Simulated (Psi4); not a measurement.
# TPSSh/6-31G(d) (spherical functions) run of AlSiNH6O (SMILES O[SiH2][NH][AlH2])

Aim: the energy change on altering one bond length of AlSiNH6O at TPSSh/6-31G* (spherical functions), from 2 runs. 

The calculation is run with Psi4 1.11.

1 further run of the same task is left out (set aside as unsound or not needed).

**1. The molecule**

The species is AlSiNH6O (10 atoms), meant as a singlet with charge 0. As SMILES, `O[SiH2][NH][AlH2]`. The shape is that of a PBE0-D4/def2-TZVP optimisation. This is one conformer, not always the lowest.

Bond lengths: O1–Si2 1.650 Å, Si2–N3 1.711 Å, N3–Al4 1.785 Å, O1–H5 0.958 Å, Si2–H6 1.486 Å, Si2–H7 1.491 Å, N3–H8 1.013 Å, Al4–H9 1.580 Å, Al4–H10 1.583 Å. Some angles: O1–Si2–N3 109.6°, Si2–N3–Al4 128.8°, O1–Si2–H6 111.3°, O1–Si2–H7 107.7°, N3–Si2–H6 106.5°, N3–Si2–H7 112.1°, Si2–O1–H5 117.1°, Si2–N3–H8 114.7°, Al4–N3–H8 116.5°, N3–Al4–H9 118.3°.

**2. The energy at TPSSh/6-31G(d) (spherical functions)**

File calc.dat:

```
memory 2200 mb

molecule {
  O     -1.817400    -0.693800    -1.056500
  Si    -0.576600     0.373900    -0.851600
  N      0.693300    -0.382300     0.009600
  Al     1.233300    -0.094800     1.686300
  H     -2.399800    -0.547900    -1.803100
  H     -1.000200     1.543800    -0.039500
  H     -0.142800     0.831300    -2.203200
  H      1.159400    -1.127800    -0.493000
  H      0.508400     1.030600     2.525200
  H      2.425400    -0.984200     2.228700
  symmetry c1
  no_reorient
  no_com
}

set {
  basis 6-31G*
  puream true
  e_convergence 1e-09
  d_convergence 1e-08
  scf_type pk
  dft_radial_points 99
  dft_spherical_points 590
}

result, w = energy("tpssh", return_wfn=True)
oeprop(w, "WIBERG_LOWDIN_INDICES", "LOWDIN_CHARGES", "MULLIKEN_CHARGES", title="TPSSH")
print_variables()
```

On the command line:

```console
psi4 -i calc.dat -o calc.out -n 1
```

calc.out:

```text
[...]
  Running in c1 symmetry.
[...]
  Nuclear repulsion =  207.762866418243419
[...]
  Multiplicity = 1
[...]
  Nalpha       = 24
  Nbeta        = 24
[...]
    Number of basis functions: 76
[...]
   @RKS iter   1:  -665.12199748960688   -2.39478e-01   1.35781e-02 ADIIS/DIIS
[...]
   @RKS iter  11:  -665.58116927118988   -1.45519e-11   7.81894e-09 DIIS
[...]
    Orbital Energies [Eh]
    ---------------------
    Doubly Occupied:
       1A    -66.004429     2A    -55.901613     3A    -19.062685
       4A    -14.238619     5A     -5.231147     6A     -4.072042
       7A     -3.579662     8A     -3.578634     9A     -3.577518
      10A     -2.620116    11A     -2.612908    12A     -2.611618
      13A     -0.975985    14A     -0.808321    15A     -0.536035
      16A     -0.464147    17A     -0.435824    18A     -0.392921
      19A     -0.351103    20A     -0.331738    21A     -0.310977
      22A     -0.290455    23A     -0.281825    24A     -0.260987
[...]
  @RKS Final Energy:  -665.58116927118988
   => Energetics <=
    Nuclear Repulsion Energy =            207.7628664182434193
    One-Electron Energy =               -1334.1871680694175666
    Two-Electron Energy =                 512.7839055275242117
    DFT Exchange-Correlation Energy =     -51.9407731475399572
    Empirical Dispersion Energy =           0.0000000000000000
    VV10 Nonlocal Energy =                  0.0000000000000000
    Total Energy =                       -665.5811692711898786
[...]
 Multipole Moments:
 ------------------------------------------------------------------------------------
     Multipole            Electronic (a.u.)      Nuclear  (a.u.)        Total (a.u.)
 ------------------------------------------------------------------------------------
 L = 1.  Multiply by 2.5417464519 to convert [e a0] to [Debye]
 Dipole X            :          2.2096830           -2.2208061           -0.0111231
 Dipole Y            :          6.4862094           -6.5734123           -0.0872030
 Dipole Z            :         -4.0787041            3.4578209           -0.6208832
 Magnitude           :                                                    0.6270758
[...]
  Mulliken Charges: (a.u.)
   Center  Symbol    Alpha    Beta     Spin     Total
       1     O     4.36003  4.36003  0.00000 -0.72006
       2    SI     6.59840  6.59840  0.00000  0.80321
       3     N     3.93196  3.93196  0.00000 -0.86392
       4    AL     6.25043  6.25043  0.00000  0.49914
       5     H     0.28545  0.28545  0.00000  0.42911
       6     H     0.56459  0.56459  0.00000 -0.12918
       7     H     0.56832  0.56832  0.00000 -0.13663
       8     H     0.32171  0.32171  0.00000  0.35658
       9     H     0.55644  0.55644  0.00000 -0.11289
      10     H     0.56268  0.56268  0.00000 -0.12536
[...]
```

It took 74 s on 1 thread of Intel Xeon Platinum 8259CL at 2.50GHz (Skylake/Cascade Lake), shared host; peak memory 1.5 GiB.

**3. The distorted shape at the same level**

File alh6nosi.in:

```
memory 2200 MB

molecule {
  0 1
  O     -3.69867024    -0.88838671    -1.71151739
  Si    -1.35389806     1.12927388    -1.32431251
  N      1.04586514    -0.29973702     0.30311963
  Al     2.06631725     0.24355924     3.47162342
  H     -4.79924673    -0.61267567    -3.12238692
  H     -2.15438605     3.34006447     0.21033408
  H     -0.53413487     1.99363461    -3.87846634
  H      2.19094847    -2.13123312    -0.93163498
  H      0.69645478     2.37025702     5.05691467
  H      4.31905976    -1.43716317     4.49661087
  units bohr
  symmetry c1
  no_reorient
  no_com
}

set {
  basis                6-31G*
  puream               true
  e_convergence        1e-09
  d_convergence        1e-08
  scf_type             pk
  dft_radial_points    99
  dft_spherical_points 590
}

e, wfn = energy("tpssh", return_wfn=True)
oeprop(wfn, "WIBERG_LOWDIN_INDICES", "QUADRUPOLE", "LOWDIN_CHARGES", title="TPSSH")
print_variables()
```

On the command line:

```console
psi4 alh6nosi.in alh6nosi.out -n 1
```

alh6nosi.out:

```text
[...]
  Running in c1 symmetry.
[...]
  Nuclear repulsion =  206.269179669886512
[...]
  Multiplicity = 1
[...]
  Nalpha       = 24
  Nbeta        = 24
[...]
    Number of basis functions: 76
[...]
   @RKS iter   1:  -665.04938839487158   -2.83953e-01   1.37366e-02 DIIS/ADIIS
[...]
   @RKS iter  12:  -665.54236089697110   -5.68434e-13   1.87603e-09 DIIS
[...]
    Orbital Energies [Eh]
    ---------------------
    Doubly Occupied:
       1A    -66.004865     2A    -55.901645     3A    -19.061909
       4A    -14.261540     5A     -5.231455     6A     -4.071855
       7A     -3.579963     8A     -3.578985     9A     -3.577814
      10A     -2.619881    11A     -2.612841    12A     -2.611388
      13A     -0.975193    14A     -0.776414    15A     -0.528908
      16A     -0.451160    17A     -0.419327    18A     -0.388002
      19A     -0.348066    20A     -0.330112    21A     -0.309328
      22A     -0.289102    23A     -0.281240    24A     -0.258443
[...]
  @RKS Final Energy:  -665.54236089697110
   => Energetics <=
    Nuclear Repulsion Energy =            206.2691796698865119
    One-Electron Energy =               -1331.3080743526106744
    Two-Electron Energy =                 511.3458411792762490
    DFT Exchange-Correlation Energy =     -51.8493073935230981
    Empirical Dispersion Energy =           0.0000000000000000
    VV10 Nonlocal Energy =                  0.0000000000000000
    Total Energy =                       -665.5423608969711040
[...]
 Multipole Moments:
 ------------------------------------------------------------------------------------
     Multipole            Electronic (a.u.)      Nuclear  (a.u.)        Total (a.u.)
 ------------------------------------------------------------------------------------
 L = 1.  Multiply by 2.5417464519 to convert [e a0] to [Debye]
 Dipole X            :         14.6281310          -14.6420592           -0.0139282
 Dipole Y            :        -13.3847595           13.2937358           -0.0910237
 Dipole Z            :        -17.4872894           16.8517990           -0.6354904
 Magnitude           :                                                    0.6421272
 L = 2.  Multiply by 1.3450342976 to convert [e a0^2] to [Debye ang]
 Quadrupole XX       :       -278.0799688          250.1653899          -27.9145790
 Quadrupole XY       :          5.1017525           -5.3160961           -0.2143437
[...]
```

Wall time 68 s (1 thread of Intel Xeon Platinum 8259CL at 2.50GHz (Skylake/Cascade Lake), shared host); peak memory 1.5 GiB.

**4. Summary of results**

At TPSSh/6-31G* (spherical functions):

| quantity | value |
| --- | --- |
| first shape: total energy | -665.58117 Eh |
| first shape: dipole moment | 1.59 D |
| first shape: HOMO energy | -7.10 eV |
| first shape: LUMO energy | -1.08 eV |
| first shape: HOMO–LUMO gap | 6.03 eV |
| distorted shape: total energy | -665.54236 Eh |
| distorted shape: dipole moment | 1.63 D |
| distorted shape: HOMO energy | -7.03 eV |
| distorted shape: LUMO energy | -1.05 eV |
| distorted shape: HOMO–LUMO gap | 5.98 eV |
| energy change with the N3–H8 bond stretched from 1.013 to 1.317 Å | 1.056 eV |

What this shows: With the N3–H8 bond stretched from 1.013 to 1.317 Å the energy rises by 1.06 eV (24 kcal/mol). The first shape isn't relaxed at this level, so the change isn't measured from a minimum. Mulliken charges (first shape) run from -0.86 on N3 to +0.80 on Si2; they depend strongly on the basis.
